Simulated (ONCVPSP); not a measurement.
# Pseudopotential generation for Pa: ONCV, PBE

Do these settings give a usable potential? It is generated, then checked for transferability, scattering, ghosts and hardness.

Program: ONCVPSP 4.0.1.1 (patched build). Reference atom: PBE, scalar-relativistic, spherical and spin-unpolarised. All values are calculated.

## (1) The design

The settings as typed:

```json
{
  "element": "protactinium (Pa, Z = 91)",
  "type": "optimised norm-conserving Vanderbilt (ONCV)",
  "frozen core": "[Xe] 4f14 5d10",
  "valence charge": "13",
  "reference configuration": "5f2 6s2 6p6 6d1 7s2",
  "partial waves": "6s+7s: rc 2.85 bohr, ncon 5, nbas 8, qcut 4.1 1/bohr, 2 projectors; 6p: rc 2.00 bohr, ncon 5, nbas 8, qcut 3.3 1/bohr, 1 projector; 6d: rc 3.00 bohr, ncon 4, nbas 9, qcut 3.4 1/bohr, 3 projectors, debl 2 Ha; 5f: rc 1.30 bohr, ncon 4, nbas 7, qcut 8.9 1/bohr, 2 projectors, debl 3.2 Ha",
  "local potential": "polynomial inside 1.20 bohr (lpopt 3, dvloc0 1 Ha)",
  "core correction": "not asked for"
}
```

The outer shells as boxes (Hund's rule for the drawing; the calculation is spin-unpolarised):

```
[Xe] core
4f [↑↓][↑↓][↑↓][↑↓][↑↓][↑↓][↑↓]
5d [↑↓][↑↓][↑↓][↑↓][↑↓]
5f [↑ ][↑ ][  ][  ][  ][  ][  ]
6s [↑↓]
6p [↑↓][↑↓][↑↓]
6d [↑ ][  ][  ][  ][  ]
7s [↑↓]
```

## (2) The generation run

Input file Pa.dat:

```
# ATOM AND REFERENCE CONFIGURATION
# atsym  z   nc   nv     iexc    psfile
  Pa 91.00   13    5        4      upf
#
#   n    l    f
    1    0    2.00
    2    0    2.00
    2    1    6.00
    3    0    2.00
    3    1    6.00
    3    2   10.00
    4    0    2.00
    4    1    6.00
    4    2   10.00
    4    3   14.00
    5    0    2.00
    5    1    6.00
    5    2   10.00
    5    3    2.00
    6    0    2.00
    6    1    6.00
    6    2    1.00
    7    0    2.00
#
# PSEUDOPOTENTIAL AND OPTIMIZATION
# lmax
    3
#
#   l,   rc,      ep,       ncon, nbas, qcut
    0    2.85    0.00    5    8    4.10
    1    2.00    0.00    5    8    3.30
    2    3.00    0.00    4    9    3.40
    3    1.30    0.00    4    7    8.90
#
# LOCAL POTENTIAL
# lloc, lpopt,  rc(5),   dvloc0
    4    3    1.20    1.00
#
# VANDERBILT-KLEINMAN-BYLANDER PROJECTORs
# l, nproj, debl
    0    2    0.70
    1    1    1.20
    2    3    2.00
    3    2    3.20
#
# MODEL CORE CHARGE
# icmod, fcfact, rcfact
    0    0.00    0.00
#
# LOG DERIVATIVE ANALYSIS
# epsh1, epsh2, depsh
   -3.00    5.00    0.02
#
# OUTPUT GRID
# rlmax, drl
    6.00    0.01
#
# TEST CONFIGURATIONS
# ncnf
    4
# nvcnf
#   n    l    f
    5
    5    3    2.00
    6    0    2.00
    6    1    6.00
    6    2    1.00
    7    0    1.00
#
    5
    5    3    2.00
    6    0    2.00
    6    1    6.00
    6    2    1.00
    7    0    0.00
#
    5
    5    3    2.00
    6    0    2.00
    6    1    6.00
    6    2    0.00
    7    0    0.00
#
    6
    5    3    2.00
    6    0    2.00
    6    1    6.00
    6    2    1.00
    7    0    1.00
    7    1    1.00
#
```

Run with:

```console
$ oncvpsp.x < Pa.dat > Pa.out
```

The output, Pa.out (without the consistency checks and plot data):

```text
ONCVPSP  (Optimized Norm-Conservinng Vanderbilt PSeudopotential)
scalar-relativistic version 4.0.1.1, modified

#   n    l    f        energy (Ha)
    1    0    2.00    -4.1546853E+03
    2    0    2.00    -7.7355449E+02
    2    1    6.00    -6.4460780E+02
    3    0    2.00    -1.9454689E+02
    3    1    6.00    -1.5866948E+02
    3    2   10.00    -1.2712722E+02
    4    0    2.00    -4.9199858E+01
    4    1    6.00    -3.7481585E+01
    4    2   10.00    -2.5541853E+01
    4    3   14.00    -1.2821081E+01
    5    0    2.00    -1.0828283E+01
    5    1    6.00    -7.2366864E+00
    5    2   10.00    -3.4216889E+00
    5    3    2.00    -8.6325789E-02
    6    0    2.00    -1.6784962E+00
    6    1    6.00    -8.2314797E-01
    6    2    1.00    -8.6940011E-02
    7    0    2.00    -1.5294154E-01

Reference configufation results
  iterations    26
  all-electron total energy (Ha)   -2.72059121D+04

Begin loop to  construct optimized pseudo wave functions
and semi-local pseudopoentials for all angular momenta

Calculating optimized projector #   1

 for l=   0

    Fraction of norm inside rc  0.988648
    Optimizing pswf for qcut=   4.09 a_B^-1,  ecut=   8.38 Ha
    Residual kinetic energy error=  9.39D-05 Ha

    Energy error per electron        Cutoff
         Ha          eV             Ha
         0.01000     0.27211        3.77
         0.00100     0.02721        6.58
         0.00010     0.00272        8.93
         0.00001     0.00027       19.69

Calculating optimized projector #   2

 for l=   0

    Fraction of norm inside rc  0.160649
    Optimizing pswf for qcut=   4.09 a_B^-1,  ecut=   8.38 Ha
    Residual kinetic energy error=  1.28D-04 Ha

    Energy error per electron        Cutoff
         Ha          eV             Ha
         0.01000     0.27211        2.31
         0.00100     0.02721        6.53
         0.00010     0.00272        9.26
         0.00001     0.00027       22.41

Calculating optimized projector #   1

 for l=   1

    Fraction of norm inside rc  0.632438
    Optimizing pswf for qcut=   3.30 a_B^-1,  ecut=   5.45 Ha
    Residual kinetic energy error=  3.24D-02 Ha

    Energy error per electron        Cutoff
         Ha          eV             Ha
         0.01000     0.27211       15.43
         0.00100     0.02721       40.82
         0.00010     0.00272       48.53
         0.00001     0.00027       53.80

   Wellstate for l =  2  n =  9
     eigenvalue =   1.9131
     asymptotic potential =   2.4131
     half-point radius =  6.1143

   Wellstate for l =  2  n = 10
     eigenvalue =   3.9131
     asymptotic potential =   4.4131
     half-point radius =  5.2799

Calculating optimized projector #   1

 for l=   2

    Fraction of norm inside rc  0.487213
    Optimizing pswf for qcut=   3.39 a_B^-1,  ecut=   5.76 Ha
    Residual kinetic energy error=  3.36D-05 Ha

    Energy error per electron        Cutoff
         Ha          eV             Ha
         0.01000     0.27211        3.15
         0.00100     0.02721        4.34
         0.00010     0.00272        5.34
         0.00001     0.00027        7.89

Calculating optimized projector #   2

 for l=   2

    Fraction of norm inside rc  0.162257
    Optimizing pswf for qcut=   3.39 a_B^-1,  ecut=   5.76 Ha
    Residual kinetic energy error=  6.35D-04 Ha

    Energy error per electron        Cutoff
         Ha          eV             Ha
         0.01000     0.27211        4.36
         0.00100     0.02721        5.55
         0.00010     0.00272        8.48
         0.00001     0.00027       15.44

Calculating optimized projector #   3

 for l=   2

    Fraction of norm inside rc  0.146591
    Optimizing pswf for qcut=   3.39 a_B^-1,  ecut=   5.76 Ha
    Residual kinetic energy error=  5.37D-02 Ha

    Energy error per electron        Cutoff
         Ha          eV             Ha
         0.01000     0.27211        6.64
         0.00100     0.02721        8.67
         0.00010     0.00272       17.95
         0.00001     0.00027       46.78

   Wellstate for l =  3  n =  7
     eigenvalue =   3.1137
     asymptotic potential =   3.6137
     half-point radius =  3.1616

Calculating optimized projector #   1

 for l=   3

    Fraction of norm inside rc  0.428107
    Optimizing pswf for qcut=   8.90 a_B^-1,  ecut=  39.61 Ha
    Residual kinetic energy error=  4.42D-03 Ha

    Energy error per electron        Cutoff
         Ha          eV             Ha
         0.01000     0.27211       36.12
         0.00100     0.02721       70.96
         0.00010     0.00272      116.13
         0.00001     0.00027      149.77

Calculating optimized projector #   2

 for l=   3

    Fraction of norm inside rc  0.080923
    Optimizing pswf for qcut=   8.90 a_B^-1,  ecut=  39.61 Ha
    Residual kinetic energy error=  6.56D-03 Ha

    Energy error per electron        Cutoff
         Ha          eV             Ha
         0.01000     0.27211       37.70
         0.00100     0.02721       48.94
         0.00010     0.00272      107.82
         0.00001     0.00027      133.38

Construct Vanderbilt / Kleinmman-Bylander projectors

B matrix Hermiticity error, ll=   0
   1   2    1.4041E-04

  Orthonormal projector coefficients  1.0013E+01  1.1971E+00

B matrix Hermiticity error, ll=   2
   1   2    8.6974E-05
   1   3   -1.3227E-04
   2   3    1.2561E-04

  Orthonormal projector coefficients  7.0175E+00  1.2063E+00  1.2407E-01

B matrix Hermiticity error, ll=   3
   1   2   -5.1203E-04

  Orthonormal projector coefficients -7.0343E+00 -2.9302E+00

Pseudoatom total energy  -43.115684

Diagnostic tests using Vanderbilt-Kleinman-Bylander pseudopotentials
  1 or more projectors used as specified by nproj input data

   l    rcore       rmatch      e in        delta e   norm test  slope test

   0   2.8542118   2.9408718  -1.6784962   0.0000015   1.0002282   1.0002159
   0   2.8542118   2.9408718  -0.1529415   0.0000003   1.0000159   1.0000116

   1   2.0054200   2.0663089  -0.8231480  -0.0000052   0.9999988   1.0000129

   2   3.0120905   3.1035441  -0.0869400   0.0000002   1.0000264   1.0000289
   2   3.0120905   3.1035441   1.9130600   0.0000229   1.0001551   1.0001551
   2   3.0120905   3.1035441   3.9130600   0.0000097   1.0003201   1.0003201

   3   1.3036191   1.3431998  -0.0863258   0.0000423   1.0001415   1.0000322
   3   1.3036191   1.3431998   3.1136742  -0.0000423   1.0006902   1.0006902

 Testing for bound ghosts
   n   l    E NL Schr. Eq   E Basis Diag.   E Cutoff

       0                       -2.228949     32.66  WARNING - GHOST(-)
   1   0       -1.678495       -1.678483     32.66
   2   0       -0.152941       -0.148233     32.66

       1                       -1.105617     55.25  WARNING - GHOST(-)
   2   1       -0.823153       -0.823014     55.25

   3   2       -0.086940       -0.085221     61.02

   4   3       -0.086283       -0.066689    173.71

 Testing for highly-localized positive-energy ghosts
       l    <radius>/rc     E Basis Diag.   E Cutoff

       2        0.607695        6.224444     61.02  WARNING - GHOST(+)

Test configuration 0

   n   l     f        eae           eps        diff
   1   0  2.0000-4154.68530992
   2   0  2.0000 -773.55449101
   2   1  6.0000 -644.60780147
   3   0  2.0000 -194.54688727
   3   1  6.0000 -158.66947650
   3   2 10.0000 -127.12722405
   4   0  2.0000  -49.19985823
   4   1  6.0000  -37.48158467
   4   2 10.0000  -25.54185322
   4   3 14.0000  -12.82108057
   5   0  2.0000  -10.82828321
   5   1  6.0000   -7.23668636
   5   2 10.0000   -3.42168886
   5   3  2.0000   -0.08632579   -0.08628344    4.23D-05
   6   0  2.0000   -1.67849623   -1.67849472    1.51D-06
   6   1  6.0000   -0.82314797   -0.82315320   -5.23D-06
   6   2  1.0000   -0.08694001   -0.08693983    1.80D-07
   7   0  2.0000   -0.15294154   -0.15294121    3.30D-07

    Total energies and differences
      AE_ref= -2.72059121D+04  AE_tst= -2.72059121D+04  dif=  0.00D+00
      PS_ref= -4.31156840D+01  PS_tst= -4.31156840D+01  dif=  1.42D-14
      PSP excitation error= -1.42D-14

Test configuration 1

   n   l     f        eae           eps        diff
   1   0  2.0000-4154.90484182
   2   0  2.0000 -773.77307623
   2   1  6.0000 -644.82640850
   3   0  2.0000 -194.76509858
   3   1  6.0000 -158.88768961
   3   2 10.0000 -127.34542134
   4   0  2.0000  -49.41815197
   4   1  6.0000  -37.69987797
   4   2 10.0000  -25.76012630
   4   3 14.0000  -13.03931303
   5   0  2.0000  -11.04646966
   5   1  6.0000   -7.45489924
   5   2 10.0000   -3.63992666
   5   3  2.0000   -0.30351934   -0.30438742   -8.68D-04
   6   0  2.0000   -1.89764800   -1.89833736   -6.89D-04
   6   1  6.0000   -1.04214808   -1.04218055   -3.25D-05
   6   2  1.0000   -0.28714305   -0.28696952    1.74D-04
   7   0  1.0000   -0.33524932   -0.33528791   -3.86D-05

    Total energies and differences
      AE_ref= -2.72059121D+04  AE_tst= -2.72056700D+04  dif=  2.42D-01
      PS_ref= -4.31156840D+01  PS_tst= -4.28734053D+01  dif=  2.42D-01
      PSP excitation error= -1.50D-04

Test configuration 2

   n   l     f        eae           eps        diff
   1   0  2.0000-4155.16060262
   2   0  2.0000 -774.02761036
   2   1  6.0000 -645.08096444
   3   0  2.0000 -195.01908054
   3   1  6.0000 -159.14167013
   3   2 10.0000 -127.59939485
   4   0  2.0000  -49.67216155
   4   1  6.0000  -37.95387320
   4   2 10.0000  -26.01408743
   4   3 14.0000  -13.29321723
   5   0  2.0000  -11.30010344
   5   1  6.0000   -7.70848227
   5   2 10.0000   -3.89339336
   5   3  2.0000   -0.55399868   -0.55707791   -3.08D-03
   6   0  2.0000   -2.15114601   -2.15371578   -2.57D-03
   6   1  6.0000   -1.29344653   -1.29388904   -4.43D-04
   6   2  1.0000   -0.51443198   -0.51402568    4.06D-04

    Total energies and differences
      AE_ref= -2.72059121D+04  AE_tst= -2.72052355D+04  dif=  6.77D-01
      PS_ref= -4.31156840D+01  PS_tst= -4.24385486D+01  dif=  6.77D-01
      PSP excitation error= -4.47D-04

Test configuration 3

psatom: WARNING lschvkbb convergence error n,l,iter=   4   3   3
ea(ii),et,emin,emax -8.628344E-02 -9.491179E-02 -9.491179E-02 -9.491179E-02
run_config: WARNING for fully non-local PS atom, stg. 1
 WARNING no output for configuration 4

Test configuration 4

psatom: WARNING lschvkbb convergence error n,l,iter=   3   1   2
ea(ii),et,emin,emax -1.944705E-01 -2.139175E-01 -2.139175E-01 -2.139175E-01
run_config: WARNING for fully non-local PS atom, stg. 2
 WARNING no output for configuration 5
```

Wall time 8.1 s (1 thread of Neoverse-N1, shared host).

Partial waves on a coarse radial grid (AE all-electron, PS pseudo):

```csv
r (bohr),6s AE,6s PS
0.150,-0.1065,0.1304
0.300,0.2913,0.2610
0.450,-0.3769,0.3903
0.600,-0.5207,0.5145
0.750,-0.1519,0.6274
0.900,0.3284,0.7228
1.050,0.7003,0.7948
1.200,0.9117,0.8394
1.350,0.9861,0.8541
1.500,0.9655,0.8386
1.650,0.8885,0.7948
1.800,0.7841,0.7273
1.950,0.6715,0.6432
2.100,0.5625,0.5513
2.250,0.4634,0.4601
2.400,0.3768,0.3762
2.550,0.3034,0.3033
2.700,0.2424,0.2423
2.850,0.1924,0.1923
3.000,0.1519,0.1519
3.150,0.1195,0.1194
3.300,0.0936,0.0936
3.450,0.0732,0.0732
3.600,0.0570,0.0570
3.750,0.0444,0.0444
3.900,0.0345,0.0345
```

## (3) The configuration tests of the same run

2 tests gave no usable energy difference (5f2 6s2 6p6 6d0 7s0; 5f2 6s2 6p6 6d1 7s1 7p1).

Excitation and ionisation energies from 5f2 6s2 6p6 6d1 7s2, with the error of the potential.

```csv
valence configuration,charge,ΔE all-electron (eV),error AE − PS (meV)
5f2 6s2 6p6 6d1 7s1,+1,6.589,-4.1
5f2 6s2 6p6 6d1 7s0,+2,18.414,-12
```

## (4) Does it scatter like the atom?

Taken from the files of the generation run. The phase is arctan(r·R′/R) of the radial function R, unwrapped, with energies in Ha. A pole is an energy at which the radial function vanishes at the test radius. The pseudo phase is shifted by a multiple of π to meet the all-electron one at the reference energy. Levels narrower than the energy grid can be missing from the poles. The last column is the largest difference on the grid between −0.5 and +0.5 Ha.

| channel | radius (bohr) | reference (Ha) | poles AE | poles PS | window around the reference with phases within 0.05 rad (Ha) | largest difference near zero (rad) |
| --- | --- | --- | --- | --- | --- | --- |
| s | 2.89 | -0.15 | -1.62, 1.60 | -2.22, -1.62, 1.59 | -2.2 to 2.8 | 0.000 |
| p | 2.03 | -0.82 | 0.59 | -1.10, 0.69 | -1.0 to 2.5 | 0.012 |
| d | 3.05 | -0.09 | 0.44, 3.44 | 0.44, 3.44 | the whole range | 0.000 |
| f | 1.32 | -0.09 | 2.69 | 2.69 | the whole range | 0.000 |

Phases (rad) along the scan:

```
E (Ha)    p AE    p PS    d AE    d PS
 -2.98   1.188   4.317   1.410   1.410
 -2.54   1.088   4.208   1.393   1.393
 -2.10   0.887   3.986   1.369   1.369
 -1.66   0.369   3.407   1.333   1.333
 -1.22  -0.626   2.401   1.270   1.270
 -0.78  -1.169  -1.169   1.118   1.118
 -0.34  -1.382  -1.375   0.266   0.266
  0.10  -1.492  -1.481  -1.339  -1.340
  0.54  -1.564  -1.551  -1.611  -1.611
  0.98  -1.622  -1.605  -1.797  -1.798
  1.42  -1.675  -1.654  -2.366  -2.367
  1.86  -1.734  -1.706  -4.189  -4.189
  2.30  -1.812  -1.770  -4.523  -4.523
  2.74  -1.935  -1.867  -4.627  -4.627
  3.18  -2.191  -2.051  -4.685  -4.686
  3.62  -2.884  -2.549  -4.731  -4.731
  4.06  -3.860  -3.661  -4.779  -4.779
  4.50  -4.264  -4.230  -4.848  -4.848
  4.94  -4.428  -4.430  -5.017  -5.027
```

## (5) Convergence and ghost test

From the same output: the cutoffs (Ha) at which the residual kinetic energy of the hardest occupied pseudo-wave falls to 1 and 0.1 mHa per electron are 71 Ha and 116 Ha.

The program's own ghost test: GHOST(-) flagged for s at -60.7 eV, p at -30.1 eV; GHOST(+) flagged for d at 169.4 eV.

Cutoff (Ha) at which the first wave of each channel reaches a given error (Ha per electron):

```csv
error,s,p,d,f
1.0e-02,3.8,15.4,3.1,36.1
3.2e-03,5.5,33.8,3.7,41.9
1.0e-03,6.6,40.8,4.3,71.0
3.2e-04,7.4,45.3,4.9,106.4
1.0e-04,8.9,48.5,5.3,116.1
3.2e-05,16.3,51.4,5.8,124.7
1.0e-05,19.7,53.8,7.9,149.8
```

## (6) What came out

```
                                                quantity                                                value
  cutoffs for 1 and 0.1 mHa per electron, occupied waves                                     71 Ha and 116 Ha
                                            bound ghosts                       s at -60.65 eV, p at -30.09 eV
                                          GHOST(+) flags                                          d at 169 eV
                            largest test error (AE − PS)  -12 meV, for 5f2 6s2 6p6 6d1 7s0 (2 tests unsolved)
largest phase difference near zero energy, channels read                                            0.012 rad
```

**Reading.** A bound ghost (s, p) makes it unfit for use: electrons can fall into a state that the atom doesn't have. By total energies transferability is good where solved: the largest error is 12 meV on 18.4 eV, for 5f2 6s2 6p6 6d1 7s0. Atomic tests can pass in spite of a ghost, since they solve only for the levels asked. Of the tests 2 gave no usable energy difference, which is a warning in itself. The potential is very hard: the looser tolerance needs 71 Ha. At the looser tolerance the 5f wave is the slowest; 6p needs 41 Ha. Near zero energy the phases of the channels with partial waves agree within 0.012 rad. The pseudo curves have poles with no partner nearby in the atom's: s at -2.22 Ha, p at -1.10 Ha. The program also flags highly localised states, GHOST(+) (d). These are tests on the free atom; a crystal test is still owed.
